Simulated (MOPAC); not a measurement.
# BNH2BrCl (SMILES NB(Cl)Br): PM7

What is the vertical ionisation energy of BNH2BrCl at PM7? 

Program for the calculation: MOPAC 23.2.5.

8 further runs of the same task are left out: 8 set aside as unsound or not needed.

## 1. The structure to begin with

The species is BNH2BrCl (6 atoms), meant as a singlet with charge 0. As SMILES, `NB(Cl)Br`. Geometry: optimised at PM7.

Bond lengths: N1–B2 1.374 Å, B2–Cl3 1.744 Å, B2–Br4 1.947 Å, N1–H5 1.003 Å, N1–H6 1.005 Å. Angles: N1–B2–Cl3 121.9°, N1–B2–Br4 118.4°, Cl3–B2–Br4 119.7°, B2–N1–H5 125.0°, B2–N1–H6 123.8°, H5–N1–H6 111.2°.

## 2. The harmonic vibrations at PM7

File input.mop:

```
PM7 THERMO FORCE AUX(PRECISION=6) T=10M THREADS=1
PM7 frequencies

N      0.556550 1     0.458427 1     0.348466 1
B     -0.418977 1    -0.306199 1    -0.244356 1
Cl    -2.095755 1     0.171553 1    -0.236951 1
Br     0.106806 1    -1.967897 1    -1.112483 1
H      1.532392 1     0.228618 1     0.371755 1
H      0.376189 1     1.328160 1     0.818025 1
```

Started as:

```console
$ mopac input.mop
```

input.out:

```text
MOPAC v23.2.5
PM7 CALCULATION RESULTS
[...]
           Empirical Formula: H2 N B Cl Br  =     6 atoms
      MOLECULAR POINT GROUP   :   Cs
[...]
 DIPOLE           X         Y         Z       TOTAL
 POINT-CHG.    -3.484     0.260     0.000     3.494
 HYBRID        -0.736     0.063     0.000     0.738
 SUM           -4.219     0.323     0.000     4.232
          GRADIENT NORM =   0.00728
[...]
          ZERO POINT ENERGY      18.743 KCAL/MOL
[...]
 FREQUENCY           200.15         B 2 -- Br4         +18.8% (169.7%)     15.9%
[...]
 FREQUENCY           276.17         N 1 -- B 2         +36.7% (236.5%)      0.0%
[...]
 FREQUENCY          1293.55         N 1 -- B 2         +44.8% (100.0%)     99.8%
[...]
 FREQUENCY          1655.10         N 1 -- H 5         +48.8% ( 60.4%)      2.2%
[...]
 FREQUENCY          2748.32         N 1 -- H 6         +54.1% ( 75.4%)     98.6%
[...]
 FREQUENCY          2798.49         N 1 -- H 5         +54.7% ( 72.7%)     97.9%
[...]
   TEMP. (K)   PARTITION FUNCTION   H.O.F.    ENTHALPY  HEAT CAPACITY ENTROPY
                                   KCAL/MOL   CAL/MOLE    CAL/K/MOL  CAL/K/MOL
 298.00  VIB.     0.3193D+01                  1212.7205     9.2032     6.3765
         ROT.     0.2070D+06                   888.2803     2.9808    27.3052
         INT.     0.6610D+06                  2101.0008    12.1840    33.6817
         TRA.     0.1639D+28                  1480.4672     4.9680    40.7650
         TOT.                      -84.045    3581.4680    17.1520    74.4467
 200.00  VIB.     0.1701D+01                   459.8439     6.0225     3.3551
         ROT.     0.1138D+06                   596.1613     2.9808    26.1166
[...]
           FORCE CONSTANT IN CARTESIAN COORDINATES (Millidynes/A)
    ATOM   CHEMICAL       X               Y               Z
   NUMBER   SYMBOL  FORCE CONSTANT  FORCE CONSTANT  FORCE CONSTANT
      1       N        9.109327        6.742757        1.342828
      2       B        7.144957        4.433911        0.985859
      3      Cl        1.354989        2.712620        0.125186
      4      Br        0.961407        2.424042        0.094502
      5       H        2.155736        3.179681        0.248873
      6       H        2.080547        3.227665        0.250999
[...]
 * JOB ENDED NORMALLY *
[...]
```

Run time: 0.14 s. Hardware: 1 thread of Arm Neoverse V1, shared host.

## 3. The doublet cation: a single-point energy at PM7

File calc.mop:

```
DOUBLET UHF DISP 1SCF CHARGE=1 PM7 THREADS=1 AUX(PRECISION=6)
BBrClH2N energy

N      0.556550 +1     0.458427 +1     0.348466 +1
B     -0.418977 +1    -0.306199 +1    -0.244356 +1
Cl    -2.095755 +1     0.171553 +1    -0.236951 +1
Br     0.106806 +1    -1.967897 +1    -1.112483 +1
H      1.532392 +1     0.228618 +1     0.371755 +1
H      0.376189 +1     1.328160 +1     0.818025 +1
```

Started as:

```console
$ mopac calc.mop
```

calc.out:

```text
MOPAC v23.2.5
PM7 CALCULATION RESULTS
[...]
           Empirical Formula: H2 N B Cl Br  =     6 atoms
      MOLECULAR POINT GROUP   :   Cs
[...]
     SCF FIELD WAS ACHIEVED
[...]
                              SUM =        143.17320 KCAL/MOL = FINAL HEAT OF FORMATION
          TOTAL ENERGY            =       -752.70305 EV
          ELECTRONIC ENERGY       =      -1886.88309 EV
          CORE-CORE REPULSION     =       1134.18005 EV
          COSMO AREA              =        115.72 SQUARE ANGSTROMS
          COSMO VOLUME            =        102.52 CUBIC ANGSTROMS
          IONIZATION POTENTIAL    =         15.398697 EV
          ALPHA SOMO LUMO (EV)    =        -15.688 -6.380
          BETA  SOMO LUMO (EV)    =        -15.399 -9.468
          NO. OF ALPHA ELECTRONS  =         12
          NO. OF BETA  ELECTRONS  =         11
          MOLECULAR WEIGHT        =        142.1895         POINT GROUP:  Cs
[...]
                             CARTESIAN COORDINATES
   1    N        0.556550000     0.458427000     0.348466000
   2    B       -0.418977000    -0.306199000    -0.244356000
   3   Cl       -2.095755000     0.171553000    -0.236951000
   4   Br        0.106806000    -1.967897000    -1.112483000
   5    H        1.532392000     0.228618000     0.371755000
   6    H        0.376189000     1.328160000     0.818025000
           Empirical Formula: H2 N B Cl Br  =     6 atoms
      MOLECULAR POINT GROUP   :   Cs
[...]
              NET ATOMIC CHARGES AND DIPOLE CONTRIBUTIONS
  ATOM NO.   TYPE          CHARGE      No. of ELECS.   s-Pop       p-Pop       d-Pop
    1          N          -0.413270        5.4133     1.52271     3.89056
    2          B           0.277034        2.7230     0.62795     2.09502
    3         Cl          -0.048713        7.0487     1.98996     5.05362     0.00513
    4         Br           0.565999        6.4340     1.91325     4.51734     0.00341
    5          H           0.298539        0.7015     0.70146
    6          H           0.320412        0.6796     0.67959
 DIPOLE           X         Y         Z       TOTAL
 POINT-CHG.     3.941     0.613     0.977     4.106
 HYBRID         0.598     0.302     0.268     0.722
 SUM            4.539     0.915     1.244     4.795
[...]
                    (S**2)  =    0.774869
[...]
 * JOB ENDED NORMALLY *
[...]
```

Wall time 0.04 s (1 thread of Arm Neoverse V1, shared host).

## 4. Outcome

At PM7:

| quantity | value |
| --- | --- |
| run 2, PM7: heat of formation | -84.0 kcal/mol |
| run 2, PM7: lowest harmonic wavenumber | 200 cm⁻¹ |
| run 2, PM7: highest harmonic wavenumber | 2798 cm⁻¹ |
| run 2, PM7: zero-point energy | 78.4 kJ/mol |
| doublet cation: total energy | -27.66133 Eh |
| doublet cation: HOMO energy (over α and β) | -15.40 eV |
| doublet cation: LUMO energy (over α and β) | -9.47 eV |
| doublet cation: dispersion energy | -1.03 kJ/mol |
| doublet cation: heat of formation | 143.2 kcal/mol |
| doublet cation: ⟨S²⟩ | 0.775 |
| vertical ionisation energy (to the doublet cation) | 9.853 eV |

**Reading.** The vertical ionisation energy comes to 9.85 eV (951 kJ/mol). All 12 modes (run 2, PM7) are real, so the shape is a minimum at this level.
